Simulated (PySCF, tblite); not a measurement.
**C₄H₆BClO₃: geometry, infrared bands and NMR shifts**

What infrared bands and NMR shifts should C₄H₆BClO₃ (`OB(O)C1=COC[C@@H]1Cl`) show?

The runs use tblite 0.8.0 and PySCF 2.14.0, with density-fitted response routines of our own; the level of theory stands in each step. All values are computed, except where a source is named. Atoms are numbered from 0 throughout.

## 1. The starting structure

15 atoms, charge 0, multiplicity 1; geometry from: force field or distance geometry start.

Bonds of the start (Å): O0–B1 1.48, B1–O2 1.46, B1–C3 1.57, C3–C4 1.33, C4–O5 1.39, O5–C6 1.42, C6–C7 1.55, C7–Cl8 1.79, C7–C3 1.48, O0–H9 0.98, O2–H10 0.99, C4–H11 1.08, C6–H12 1.10, C6–H13 1.11, C7–H14 1.12.

## 2. Relaxing the molecule with GFN2-xTB

Job settings and geometry (Å):

```
{"job": {"kind": "relax", "xc": "GFN2-xTB", "basis": "xTB"}, "charge": 0, "multiplicity": 1}
O      2.294000    -0.754500     1.598000
B      1.483200     0.241000     0.865400
O      1.980600     1.606800     0.762800
C      0.103100    -0.158000     0.243000
C     -0.437700    -1.366000     0.354600
O     -1.682800    -1.405000    -0.259300
C     -2.027900    -0.132000    -0.789900
C     -0.801900     0.760600    -0.488400
Cl    -0.034900     1.318200    -2.003500
H      2.865400    -1.157600     0.913300
H      2.503300     1.617300    -0.075800
H      0.013300    -2.218500     0.840800
H     -2.243600    -0.225200    -1.863100
H     -2.925400     0.249300    -0.265100
H     -1.093200     1.631400     0.145200
```

Command:

```
> OMP_NUM_THREADS=1 python probes_run.py task.json out
```

One launch serves the whole session: the jobs run in the order shown.

The log of the run:

```text
step      E/eV     max force
  0    -806.16603    2.630
  1    -806.49006    1.599
  2    -806.61530    0.823
  3    -806.64969    0.618
  4    -806.69251    0.421
  5    -806.71628    0.515
  6    -806.74973    0.523
  7    -806.78134    0.485
  8    -806.81689    0.557
  9    -806.85304    0.598
 10    -806.90291    0.628
 11    -806.96563    0.821
 12    -807.05592    0.945
 13    -807.09111    2.371
 14    -807.13186    2.033
 15    -807.27039    0.804
 16    -807.30760    0.660
 17    -807.35040    0.665
 18    -807.38541    0.489
 19    -807.42701    0.439
 20    -807.46130    0.456
 21    -807.48248    0.577
 22    -807.50497    0.543
 23    -807.52442    0.410
 24    -807.55058    0.251
 25    -807.55731    0.234
 26    -807.56925    0.228
 27    -807.57650    0.203
 28    -807.58191    0.180
 29    -807.58490    0.144
 30    -807.58776    0.141
 31    -807.59008    0.161
 32    -807.59222    0.166
 33    -807.59424    0.191
 34    -807.59627    0.148
 35    -807.59843    0.166
 36    -807.60075    0.155
 37    -807.60273    0.122
 38    -807.60438    0.110
 39    -807.60593    0.133
 40    -807.60723    0.113
 41    -807.60824    0.094
 42    -807.60921    0.094
 43    -807.61022    0.112
 44    -807.61106    0.070
 45    -807.61160    0.054
 46    -807.61196    0.045
 47    -807.61227    0.046
 48    -807.61256    0.045
 49    -807.61278    0.044
 50    -807.61305    0.046
 51    -807.61348    0.068
 52    -807.61412    0.084
 53    -807.61486    0.084
 54    -807.61550    0.078
 55    -807.61606    0.070
 56    -807.61664    0.062
 57    -807.61726    0.077
 58    -807.61787    0.063
 59    -807.61843    0.073
 60    -807.61905    0.073
 61    -807.61983    0.098
 62    -807.62065    0.097
 63    -807.62128    0.052
 64    -807.62169    0.047
 65    -807.62202    0.057
 66    -807.62232    0.061
 67    -807.62253    0.041
 68    -807.62261    0.020
 69    -807.62265    0.023
 70    -807.62269    0.023
 71    -807.62273    0.018
 72    -807.62276    0.017
 73    -807.62279    0.017
 74    -807.62281    0.012
 75    -807.62283    0.009
```

Relaxation path: (not every step is listed)

| step | energy from step 0 (eV) | largest force (eV/Å) |
| --- | --- | --- |
| 0 | 0.0000 | 2.6295 |
| 1 | -0.3240 | 1.5987 |
| 2 | -0.4493 | 0.8234 |
| 3 | -0.4837 | 0.6176 |
| 4 | -0.5265 | 0.4211 |
| 5 | -0.5503 | 0.5146 |
| 6 | -0.5837 | 0.5234 |
| 7 | -0.6153 | 0.4851 |
| 8 | -0.6509 | 0.5567 |
| 14 | -0.9658 | 2.0331 |
| 20 | -1.2953 | 0.4556 |
| 26 | -1.4032 | 0.2275 |
| 32 | -1.4262 | 0.1659 |
| 38 | -1.4384 | 0.1105 |
| 44 | -1.4450 | 0.0702 |
| 50 | -1.4470 | 0.0456 |
| 56 | -1.4506 | 0.0618 |
| 62 | -1.4546 | 0.0972 |
| 68 | -1.4566 | 0.0204 |
| 70 | -1.4567 | 0.0233 |
| 71 | -1.4567 | 0.0175 |
| 72 | -1.4567 | 0.0168 |
| 73 | -1.4568 | 0.0170 |
| 74 | -1.4568 | 0.0124 |
| 75 | -1.4568 | 0.0085 |

Distances of close pairs at the start and the end, largest changes first:

| bond | before (Å) | after (Å) | change (Å) |
| --- | --- | --- | --- |
| O0–B1 | 1.478 | 1.358 | -0.120 |
| B1–O2 | 1.457 | 1.355 | -0.102 |
| C4–O5 | 1.389 | 1.346 | -0.043 |
| O2–H10 | 0.988 | 0.958 | -0.031 |
| C7–H14 | 1.116 | 1.089 | -0.027 |
| O0–H9 | 0.979 | 0.958 | -0.021 |
| C3–C7 | 1.482 | 1.503 | +0.020 |
| C7–Cl8 | 1.787 | 1.802 | +0.015 |

The next job starts from the end point, and lists it.

## 3. Harmonic vibrations with GFN2-xTB

Job settings and geometry (Å):

```
{"job": {"kind": "ir", "xc": "GFN2-xTB", "basis": "xTB"}, "charge": 0, "multiplicity": 1}
O      2.304339    -0.845492     1.127792
B      1.547203     0.155432     0.609102
O      1.960624     1.440519     0.490492
C      0.104652    -0.198038     0.149464
C     -0.524053    -1.376955     0.253233
O     -1.781931    -1.422168    -0.222313
C     -2.114712    -0.114846    -0.680903
C     -0.835846     0.725913    -0.571298
Cl    -0.184302     1.125135    -2.203635
H      3.190101    -0.614681     1.410625
H      2.855886     1.641225     0.764453
H     -0.154706    -2.291555     0.679184
H     -2.486290    -0.186564    -1.705155
H     -2.907146     0.280172    -0.036749
H     -0.978233     1.689891    -0.086203
```

The log of the run:

```text
mode    cm-1     km/mol
  1      46.6      0.35
  2      77.4      4.04
  3     101.8      2.74
  4     138.8      2.41
  5     256.8      1.19
  6     302.9      1.24
  7     346.8      7.67
  8     402.9     13.32
  9     448.5     32.75
 10     506.8      1.51
 11     553.8     44.40
 12     568.9     59.00
 13     587.9    288.73
 14     680.4     11.74
 15     749.9      9.60
 16     851.3      6.47
 17     874.0      8.99
 18     920.5    251.14
 19     948.0    110.73
 20     956.6     20.82
 21     996.3      8.84
 22    1018.7     10.35
 23    1091.7     20.46
 24    1127.7    149.27
 25    1161.3      3.90
 26    1172.3    122.00
 27    1194.7     28.97
 28    1218.2     36.63
 29    1255.8    422.91
 30    1298.4     72.34
 31    1329.1     65.28
 32    1451.0      9.01
 33    1630.3    328.33
 34    2932.6     26.68
 35    2979.5      8.85
 36    2983.7      7.66
 37    3149.3      6.13
 38    3606.4      4.80
 39    3614.0      7.00
```

The strongest bands and the atoms that carry them (share of the mass-weighted mode):

| cm⁻¹ | km/mol | atoms |
| --- | --- | --- |
| 588 | 288.7 | B1 43 %, H10 16 %, H9 12 %, O2 10 % |
| 920 | 251.1 | H10 48 %, H9 42 % |
| 948 | 110.7 | O0 21 %, O2 19 %, H9 19 %, H10 17 % |
| 1128 | 149.3 | O5 34 %, H11 25 %, C4 22 %, C6 11 % |
| 1172 | 122.0 | H14 50 %, C7 16 % |
| 1256 | 422.9 | B1 69 %, O2 14 %, O0 11 % |
| 1298 | 72.3 | H13 29 %, H12 19 %, C3 13 %, C6 12 % |
| 1630 | 328.3 | C3 50 %, C4 45 % |

## 4. Shielding tensors: PBE0/pcSseg-1

Same as in step 3 but for these lines:

```diff
@@ -1,2 +1,2 @@
-{"job": {"kind": "ir", "xc": "GFN2-xTB", "basis": "xTB"}, "charge": 0, "multiplicity": 1}
+{"job": {"kind": "nmr", "xc": "PBE0", "basis": "pcSseg-1"}, "charge": 0, "multiplicity": 1}
 O      2.304339    -0.845492     1.127792
```

With the program's defaults for keys left out, this is: GIAO PBE0/pcSseg-1 NMR shielding, non-relativistic, gas phase.

The log of the run:

```text
coarse grid: 14032 points
cycle   1  E = -865.9334373971  dE =  1.576e+00  |g| = 9.719e-01  |ddm| = 3.574e+00
cycle   2  E = -865.8028463643  dE =  1.306e-01  |g| = 1.309e+00  |ddm| = 1.496e+00
cycle   3  E = -866.1058074525  dE = -3.030e-01  |g| = 8.707e-02  |ddm| = 8.698e-01
cycle   4  E = -866.1070846691  dE = -1.277e-03  |g| = 4.423e-02  |ddm| = 1.047e-01
cycle   5  E = -866.1074612040  dE = -3.765e-04  |g| = 1.770e-02  |ddm| = 4.762e-02
cycle   6  E = -866.1075212154  dE = -6.001e-05  |g| = 4.995e-03  |ddm| = 1.706e-02
cycle   7  E = -866.1075266580  dE = -5.443e-06  |g| = 1.316e-03  |ddm| = 5.497e-03
final grid: 133648 points
cycle   8  E = -866.1882475349  dE = -3.878e-05  |g| = 1.203e-02  |ddm| = 2.667e-02
cycle   9  E = -866.1882109760  dE =  3.656e-05  |g| = 1.855e-02  |ddm| = 1.843e-02
cycle  10  E = -866.1882734880  dE = -6.251e-05  |g| = 2.024e-03  |ddm| = 1.202e-02
cycle  11  E = -866.1882743210  dE = -8.330e-07  |g| = 5.903e-04  |ddm| = 2.116e-03
cycle  12  E = -866.1882743972  dE = -7.620e-08  |g| = 1.292e-04  |ddm| = 6.001e-04
cycle  13  E = -866.1882744007  dE = -3.513e-09  |g| = 4.296e-05  |ddm| = 1.364e-04
cycle  14  E = -866.1882744011  dE = -3.190e-10  |g| = 1.405e-05  |ddm| = 3.503e-05
converged SCF energy = -866.1882744011

GIAO shielding tensors (ppm)
atom      isotropic    diamagn.    paramagn.     s11        s22        s33       span
  0 O      226.192     385.664    -159.472    144.905    261.466    272.205    127.299
  1 B       76.103     194.150    -118.046     65.763     69.907     92.641     26.879
  2 O      219.624     386.176    -166.552    143.779    252.641    262.450    118.671
  3 C       73.643     256.447    -182.804    -11.899     89.790    143.038    154.937
  4 C       16.956     252.134    -235.179    -84.913     46.601     89.179    174.093
  5 O      170.253     396.770    -226.517     70.137    181.171    259.451    189.314
  6 C      103.051     245.812    -142.761     68.106     98.447    142.601     74.494
  7 C      117.390     245.200    -127.810     87.855    126.638    137.678     49.823
  8 Cl     690.977    1147.332    -456.355    446.371    579.567   1046.993    600.622
  9 H       28.550      29.990      -1.441     22.714     23.745     39.190     16.477
 10 H       28.355      30.201      -1.846     22.528     23.720     38.816     16.289
 11 H       24.648      30.610      -5.961     21.975     24.528     27.443      5.468
 12 H       26.980      28.763      -1.782     22.650     28.111     30.180      7.530
 13 H       26.925      28.502      -1.577     22.101     26.847     31.827      9.726
 14 H       26.259      29.901      -3.642     22.721     25.006     31.050      8.328
```

Run time: 41 s. Hardware: 1 thread of Arm Neoverse V1, shared host; peak memory 0.84 GiB.

Shifts follow as δ = σ(reference) − σ, with reference shieldings (ppm) from runs at the same level and on the same kind of geometry: ¹H TMS 31.72, ¹³C TMS 186.9, ¹⁷O H2O 336.1, ¹¹B BF3·OEt2 100.1, ³⁵Cl HCl 950. The references are single molecules in the gas phase, so shifts against H2O, NH3, PH3, H3PO4 or CFCl3 are not on the usual liquid scales and can be off by tens of ppm. Atoms listed in one row are averaged.

| atoms | environment | σ (ppm) | δ (ppm) | δ scaled to CDCl3 |
| --- | --- | --- | --- | --- |
| C4 | alkene carbon bearing oxygen | 17.0 | 170.0 | 164.0 |
| C3 | β carbon of an enol-ether or enamine type C=C | 73.6 | 113.3 | 108.6 |
| C6 | sp3 CH2 bonded to O | 103.1 | 83.9 | 79.9 |
| C7 | allylic sp3 CH bonded to Cl | 117.4 | 69.5 | 66.0 |
| H11 | hydrogen on an alkene carbon bearing oxygen | 24.65 | 7.07 | 6.77 |
| H14 | hydrogen on an allylic sp3 CH bonded to Cl | 26.26 | 5.46 | 5.25 |
| H13 | hydrogen on an sp3 CH2 bonded to O | 26.92 | 4.79 | 4.62 |
| H12 | hydrogen on an sp3 CH2 bonded to O | 26.98 | 4.74 | 4.57 |
| H9, H10 | hydrogen on an oxygen bonded to B | 28.45 | 3.26 | – |
| O5 | ether oxygen | 170.3 | 165.8 | – |
| O0, O2 | oxygen bonded to B, H | 222.9 | 113.2 | – |
| B1 | boron bonded to C, 2 O | 76.1 | 24.0 | – |
| Cl8 | chlorine bonded to C | 691 | 259 | – |

The scaled column applies a straight-line fit of computed shieldings to shifts measured in CDCl3, with any fitted terms for Cl, Br or S neighbours (root-mean-square error 0.16 ppm for H, 1.9 ppm for C).

Charges from the same density, by scheme (e):

| atoms | Mulliken | IAO | Hirshfeld | ESP fit |
| --- | --- | --- | --- | --- |
| O0, O2 | -0.41 | -0.55 | -0.26 | -0.69 |
| B1 | 0.59 | 0.48 | 0.22 | 0.56 |
| C3 | -0.35 | -0.25 | -0.14 | -0.14 |
| C4 | 0.26 | 0.11 | 0.05 | 0.14 |
| O5 | -0.45 | -0.32 | -0.11 | -0.31 |
| C6 | 0.18 | -0.07 | 0.01 | 0.07 |
| C7 | -0.30 | -0.10 | 0.00 | -0.21 |
| Cl8 | -0.14 | -0.14 | -0.09 | -0.15 |

Mayer bond orders: O0–B1 1.23, B1–O2 1.24, B1–C3 0.89, C3–C4 1.72, C4–O5 1.07, O5–C6 0.89, C6–C7 0.98, C7–Cl8 0.98, C7–C3 1.00.

Ring of atoms C3, C4, O5, C6, C7: NICS(0) -4.3, NICS(1) -3.1, NICS(1)zz -4.6 ppm (means of both faces).

The fields below are evaluated on a grid from the run's orbitals.

Frontier orbitals at PBE0/pcSseg-1, with the share of their density that lies nearest to each atom:

| orbital | energy (eV) | lies on |
| --- | --- | --- |
| HOMO | -6.64 | C3 37 %; O5 24 %; C4 16 % |
| LUMO | -0.30 | C4 33 %; C3 16 %; B1 14 % |

ELF in a plane through or near 11 of the atoms.

Ten even steps from ' ' (0.00) to '@' (1.00):
```
                                                        
                                                        
                                                        
                        ++@@@@**                        
                      ..@@@@@@%%      ..                
              ==**++    %%@@@@@@..::****==              
          ..::**%%##::  ==%%@@**==**%%%%**              
        ##%%%%##**%%::  ..++..--%%++::%%==              
        %%@@@@####%%--++++++%%**::++%%**::              
        ++####++##::::%%####::==..==--..++--..          
              ..--::::**%%++%%%%**@@--..##++::          
          ::==++##%%**::--++##--==%%##==++==..          
        ..%%@@@@++++##::  ..==++==++::                  
          %%%%####%%%%==    ..----..                    
          ..--::--****..                                
                  ..                                    
                                                        
                                                        
                                                        
                                                        
```
The map spans 12.1 Å across and 10.0 Å up, centred on the molecule. Atoms in the plane (x, y in Å): O0 (-2.5, 1.1), B1 (-1.7, 0.0), O2 (-2.1, -1.3), C3 (-0.1, 0.2), C4 (0.5, 1.4), O5 (1.8, 1.4), C6 (2.2, 0.0), C7 (0.9, -0.8), H9 (-3.4, 0.9), H10 (-3.1, -1.4), H11 (0.1, 2.4).

log10 of the density (e/Å³) in the same plane.

Ten even steps from ' ' (-4.0) to '@' (1.7):
```
                                                        
                                                        
                        ..::::....                      
                    ..::--======--::::....              
            ..::::::::--==++++++==------::..            
        ..::--==++======++**##**++++++++==::..          
      ..::==++******++==++**####**####**++--..          
      ::==++**##%%##++++++**##%%##%%@@##++==::..        
      ::==++####%%##******######**######**==--::..      
      ::--++****##########@@##******####**++==::..      
      ..::--==++**##%%**##################++==--..      
      ..::==++**######******##%%@@##******++==::..      
      ..--==**##%%@@##++==++**####**++++==--::..        
        ::==++**####**++====++****++==----::..          
        ..--==++++++++==--====++++====--::..            
          ..::--------::::------------::..              
              ............::::----::::..                
                            ........                    
                                                        
                                                        
```
The map spans 12.1 Å across and 10.0 Å up, centred on the molecule. Atoms in the plane (x, y in Å): O0 (-2.5, 1.1), B1 (-1.7, 0.0), O2 (-2.1, -1.3), C3 (-0.1, 0.2), C4 (0.5, 1.4), O5 (1.8, 1.4), C6 (2.2, 0.0), C7 (0.9, -0.8), H9 (-3.4, 0.9), H10 (-3.1, -1.4), H11 (0.1, 2.4).

On the surface of density 0.002 e/bohr³ the electrostatic potential runs from -1.36 V near O2 to 2.83 V near H10.

## 5. Outcome

```
                                                               quantity                             value
                              strongest single infrared mode (GFN2-xTB)             1256 cm⁻¹, 423 km/mol
                                           zero-point energy (GFN2-xTB)                     65.1 kcal/mol
                                 ¹³C shifts against TMS (PBE0/pcSseg-1)      170.0, 113.3, 83.9, 69.5 ppm
 ¹H shifts against TMS (PBE0/pcSseg-1, means over atoms taken as alike)  7.07, 5.46, 4.79, 4.74, 3.26 ppm
¹⁷O shifts against H2O (PBE0/pcSseg-1, means over atoms taken as alike)                  165.8, 113.2 ppm
                            ¹¹B shifts against BF3·OEt2 (PBE0/pcSseg-1)                          24.0 ppm
                                ³⁵Cl shifts against HCl (PBE0/pcSseg-1)                           259 ppm
                                  surface potential, least and greatest                -1.36 V and 2.83 V
```

What this shows: Over 75 steps the energy fell by 1.457 eV; of the close pairs, O0–B1 changed most, 1.478 to 1.358 Å. No mode is imaginary among the 39: a minimum at this level. The strongest single mode, at 1256 cm⁻¹, moves mainly B1. Unscaled tight-binding wavenumbers are off by several per cent, some by more. Its intensities can rank the bands wrongly. C4 (alkene carbon bearing oxygen) lies farthest downfield among carbon, at 170.0 ppm; an sp2 carbon further deshielded by the attached heteroatom. The most deshielded hydrogen is H11 (hydrogen on an alkene carbon bearing oxygen), at 7.07 ppm: olefinic region. At PBE0/pcSseg-1: Shielding is most anisotropic at Cl8 (span 601 ppm, paramagnetic term -456 ppm).
